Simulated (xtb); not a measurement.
**C5H3O5PW (SMILES [O+]#[C][W-6]([PH3+])([C]#[O+])([C]#[O+])([C]#[O+])[C]#[O+]) at GFN2-xTB**

Aim: a geometry optimisation of C5H3O5PW. 

The results are computed with xtb 6.7.1 later snapshot.

2 further runs of the same task are left out: 2 set aside as unsound or not needed.

### 1 The system as given

The species is C5H3O5PW (15 atoms), meant as a singlet with charge 0. As SMILES, `[O+]#[C][W-6]([PH3+])([C]#[O+])([C]#[O+])([C]#[O+])[C]#[O+]`. The shape is that of a PBE0-D4/def2-TZVP optimisation. The run starts from this shape.

Bond lengths: O1–C2 1.141 Å, C2–W3 2.051 Å, W3–P4 2.491 Å, W3–C5 2.051 Å, C5–O6 1.141 Å, W3–C7 2.051 Å, C7–O8 1.141 Å, W3–C9 2.051 Å, C9–O10 1.141 Å, W3–C11 2.017 Å, C11–O12 1.143 Å, P4–H13 1.413 Å, P4–H14 1.412 Å, P4–H15 1.413 Å. Some angles: O1–C2–W3 179.9°, C2–W3–P4 90.1°, C2–W3–C5 179.8°, C2–W3–C7 90.0°, C2–W3–C9 90.0°, C2–W3–C11 90.1°, P4–W3–C5 89.7°, P4–W3–C7 89.6°, P4–W3–C9 90.2°, P4–W3–C11 179.6°.

### 2 A structure relaxation at GFN2-xTB

File struc.xyz:

```xyz
15

O      0.71700    -0.70600     3.06730
C      0.61650    -0.50630     1.94880
W      0.43380    -0.14740    -0.06230
P     -1.89630     0.65940     0.28750
C      0.24380     0.21360    -2.07230
O      0.14280     0.41230    -3.19120
C     -0.28270    -2.04940    -0.33720
O     -0.67590    -3.10920    -0.49180
C      1.14320     1.75740     0.21240
O      1.53600     2.81730     0.36470
C      2.31630    -0.80950    -0.35410
O      3.38250    -1.18580    -0.52030
H     -2.18090     2.04310     0.27290
H     -2.91380     0.26080    -0.60740
H     -2.58240     0.35000     1.48300
```

Launch:

```
$ xtb struc.xyz --gfn 2 --opt vtight -c 0 | tee run.log
```

Standard output:

```text
* xtb version 6.7.1
[...]
          :  # basis functions                  63          :
[...]
          :  # electrons                        64          :
[...]
          :  Hamiltonian                  GFN2-xTB          :
[...]
          :  net charge                          0          :
          :  unpaired electrons                  0          :
[...]
   *** convergence criteria satisfied after 21 iterations ***
[...]
   *** GEOMETRY OPTIMIZATION CONVERGED AFTER 37 ITERATIONS ***
[...]
   *** convergence criteria satisfied after 4 iterations ***
[...]
         ::                     SUMMARY                     ::
         :::::::::::::::::::::::::::::::::::::::::::::::::::::
         :: total energy             -37.583567477348 Eh    ::
         :: gradient norm              0.000016311492 Eh/a0 ::
         :: HOMO-LUMO gap              2.717499496850 eV    ::
         ::.................................................::
         :: SCC energy               -38.011392679380 Eh    ::
         :: -> isotropic ES            0.029970595027 Eh    ::
         :: -> anisotropic ES          0.003551845984 Eh    ::
         :: -> anisotropic XC          0.007753902861 Eh    ::
         :: -> dispersion             -0.018762346488 Eh    ::
         :: repulsion energy           0.427825202032 Eh    ::
         :: add. restraining           0.000000000000 Eh    ::
         :: total charge              -0.000000000000 e     ::
         :::::::::::::::::::::::::::::::::::::::::::::::::::::
[...]
        32        2.0000           -0.3776586             -10.2766 (HOMO)
        33                         -0.2777923              -7.5591 (LUMO)
[...]
     #   Z          covCN         q      C6AA      α(0)
     1   8          0.858    -0.141    17.136     5.550
     2   6          1.804     0.178    26.934     8.387
     3  74          5.693    -0.396   621.722    54.994
     4  15          3.876     0.011   159.743    22.704
     5   6          1.805     0.177    26.937     8.387
     6   8          0.858    -0.142    17.145     5.552
     7   6          1.805     0.177    26.937     8.387
     8   8          0.858    -0.142    17.146     5.552
     9   6          1.804     0.178    26.934     8.387
    10   8          0.858    -0.141    17.135     5.550
    11   6          1.805     0.189    26.683     8.347
    12   8          0.858    -0.138    17.085     5.542
    13   1          0.977     0.064     2.149     2.291
    14   1          0.977     0.063     2.156     2.295
[...]
molecular dipole:
                 x           y           z       tot (Debye)
 q only:       -1.264       0.442       0.194
   full:       -1.466       0.510       0.222       3.985
molecular quadrupole (traceless):
[...]
          | TOTAL ENERGY              -37.583567477348 Eh   |
          | GRADIENT NORM               0.000016311492 Eh/α |
          | HOMO-LUMO GAP               2.717499496850 eV   |
           -------------------------------------------------
[...]
```

Standard error:

```text
normal termination of xtb
```

It took 0.5 s on 1 thread of Arm Neoverse V2, shared host.

Steps, from the record of the run:

| step | energy from the first frame kept (eV) |
| --- | --- |
| 0 | 0.0000 |
| 2 | -0.1326 |
| 4 | -0.1359 |
| 6 | -0.1385 |
| 8 | -0.1366 |
| 10 | -0.1374 |
| 12 | -0.1397 |
| 14 | -0.1397 |
| 16 | -0.1398 |
| 18 | -0.1399 |
| 20 | -0.1399 |
| 22 | -0.1399 |
| 24 | -0.1399 |
| 26 | -0.1398 |
| 28 | -0.1399 |
| 30 | -0.1399 |
| 32 | -0.1399 |
| 34 | -0.1399 |
| 36 | -0.1399 |

After the run. Bond lengths: O1–C2 1.139 Å, C2–W3 2.003 Å, W3–P4 2.474 Å, W3–C5 2.004 Å, C5–O6 1.139 Å, W3–C7 2.004 Å, C7–O8 1.139 Å, W3–C9 2.003 Å, C9–O10 1.139 Å, W3–C11 1.986 Å, C11–O12 1.141 Å, P4–H13 1.387 Å, P4–H14 1.387 Å, P4–H15 1.387 Å. Some angles: O1–C2–W3 178.7°, C2–W3–P4 90.9°, C2–W3–C5 179.0°, C2–W3–C7 90.0°, C2–W3–C9 90.0°, C2–W3–C11 89.4°, P4–W3–C5 90.2°, P4–W3–C7 90.1°, P4–W3–C9 91.0°, P4–W3–C11 179.5°.

### 3 Outcome

Level: GFN2-xTB.

| quantity | value |
| --- | --- |
| total energy at the end | -37.58357 Eh |
| dipole moment | 3.98 D |
| HOMO energy | -10.28 eV |
| LUMO energy | -7.56 eV |
| HOMO–LUMO gap | 2.72 eV |
| dispersion energy | -49.26 kJ/mol |
| mean polarisability (D4 model) | 154.2 bohr³ |

What this shows: At the final geometry: Bond lengths: O1–C2 1.139 Å, C2–W3 2.003 Å, W3–P4 2.474 Å, W3–C5 2.004 Å, C5–O6 1.139 Å, W3–C7 2.004 Å, C7–O8 1.139 Å, W3–C9 2.003 Å, C9–O10 1.139 Å, W3–C11 1.986 Å, C11–O12 1.141 Å, P4–H13 1.387 Å, P4–H14 1.387 Å, P4–H15 1.387 Å. Some angles: O1–C2–W3 178.7°, C2–W3–P4 90.9°, C2–W3–C5 179.0°, C2–W3–C7 90.0°, C2–W3–C9 90.0°, C2–W3–C11 89.4°, P4–W3–C5 90.2°, P4–W3–C7 90.1°, P4–W3–C9 91.0°, P4–W3–C11 179.5°. The optimisation took 37 steps and changed the energy by -0.140 eV.
